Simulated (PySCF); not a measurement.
# Tm (+3): ligand-field states

Wanted: ligand-field states for Tm (+3).

Computed with PySCF 2.14.0 and routines of our own; the level stands in each step. Atoms count from 0.

## 1. The system as given

1 atom, charge 3, states of the metal's open shell are computed; geometry from: free ion.

## 2. Ligand-field states: state-averaged CASSCF

Job settings and geometry (Å):

```
{"job": {"kind": "lf", "basis": {"metal": "x2c-TZVPall", "ligand": "x2c-SVPall"}, "nevpt": true}, "charge": 3, "metal": "Tm", "open_shell": "f12"}
Tm     0.000000     0.000000     0.000000
```

Level: state-averaged CASSCF of the metal f shell, SC-NEVPT2 on the averaged canonical orbitals, state-interaction spin-orbit coupling.

Run with:

```
$ OMP_NUM_THREADS=1 python lf_run.py task.json out
```

The driver reads the jobs from task.json and runs them one after another.

The program printed:

```text
basis functions 104, electrons 66, active (12e, 7o)
stage 1: DIIS on the effective Fock matrix, level shift 0.30
cycle   1  E = -13556.2972768886  dE = -1.356e+04  max|g| = 5.909e+00
cycle   2  E = -13550.2883368171  dE =  6.009e+00  max|g| = 5.486e+00
cycle   3  E = -13553.2849131870  dE = -2.997e+00  max|g| = 5.881e+00
cycle   4  E = -13561.6641906432  dE = -8.379e+00  max|g| = 1.126e+00
cycle   5  E = -13562.0660773666  dE = -4.019e-01  max|g| = 1.646e-01
cycle   6  E = -13562.0732263829  dE = -7.149e-03  max|g| = 3.230e-02
cycle   7  E = -13562.0736936953  dE = -4.673e-04  max|g| = 9.151e-03
cycle   8  E = -13562.0737295869  dE = -3.589e-05  max|g| = 2.452e-03
cycle   9  E = -13562.0737313924  dE = -1.806e-06  max|g| = 6.258e-04
cycle  10  E = -13562.0737315005  dE = -1.081e-07  max|g| = 1.671e-04
cycle  11  E = -13562.0737315076  dE = -7.072e-09  max|g| = 4.227e-05
cycle  12  E = -13562.0737315080  dE = -4.438e-10  max|g| = 1.074e-05
cycle  13  E = -13562.0737315081  dE = -2.001e-11  max|g| = 2.788e-06
converged average energy = -13562.0737315081

 mult deg   label        CASSCF/cm-1   NEVPT2/cm-1
   3  11   3H                  0.0           0.0
   3   7   3F               8006.7        7149.7
   1   9   1G               9107.4        9226.6
   1   5   1D              28218.1       25879.0
   1  13   1I              34207.6       31671.5
   3   3   3P              37364.5       32938.8
   1   1   1S              83269.3       75682.5

spin-orbit levels / cm-1
      0.00  x13  3H 0.99
   6383.26  x9  3F 0.59 1G 0.31 3H 0.10
   8206.70  x11  3H 1.00
  12910.58  x9  3H 0.61 3F 0.30 1G 0.09
  15356.39  x7  3F 1.00
  16494.99  x5  3F 0.83 1D 0.16
  21702.52  x9  1G 0.59 3H 0.29 3F 0.11
```

It took 26 s on 1 thread of AMD EPYC 7R43, shared host; peak memory 0.25 GiB.

From this job:

```csv
quantity,value
spin-orbit constant ζ,2645 cm⁻¹
```

Powder susceptibility:

```csv
T (K),χT (cm³ K/mol),μ(eff)
2,7.139,7.56
5,7.139,7.56
10,7.139,7.56
20,7.139,7.56
30,7.140,7.56
50,7.140,7.56
75,7.140,7.56
100,7.141,7.56
150,7.142,7.56
200,7.143,7.56
250,7.144,7.56
300,7.144,7.56
```

## 3. Outcome

```
                                               quantity       value
  spin-orbit constant ζ (step 2, state-averaged CASSCF)   2645 cm⁻¹
ground multiplicity, μ(eff) at 300 K (step 2, free ion)  3, 7.56 μB
```

In step 2, χT goes from 7.14 at 2 K to 7.14 cm³ K/mol at 300 K: nearly flat, so one level governs the whole range.
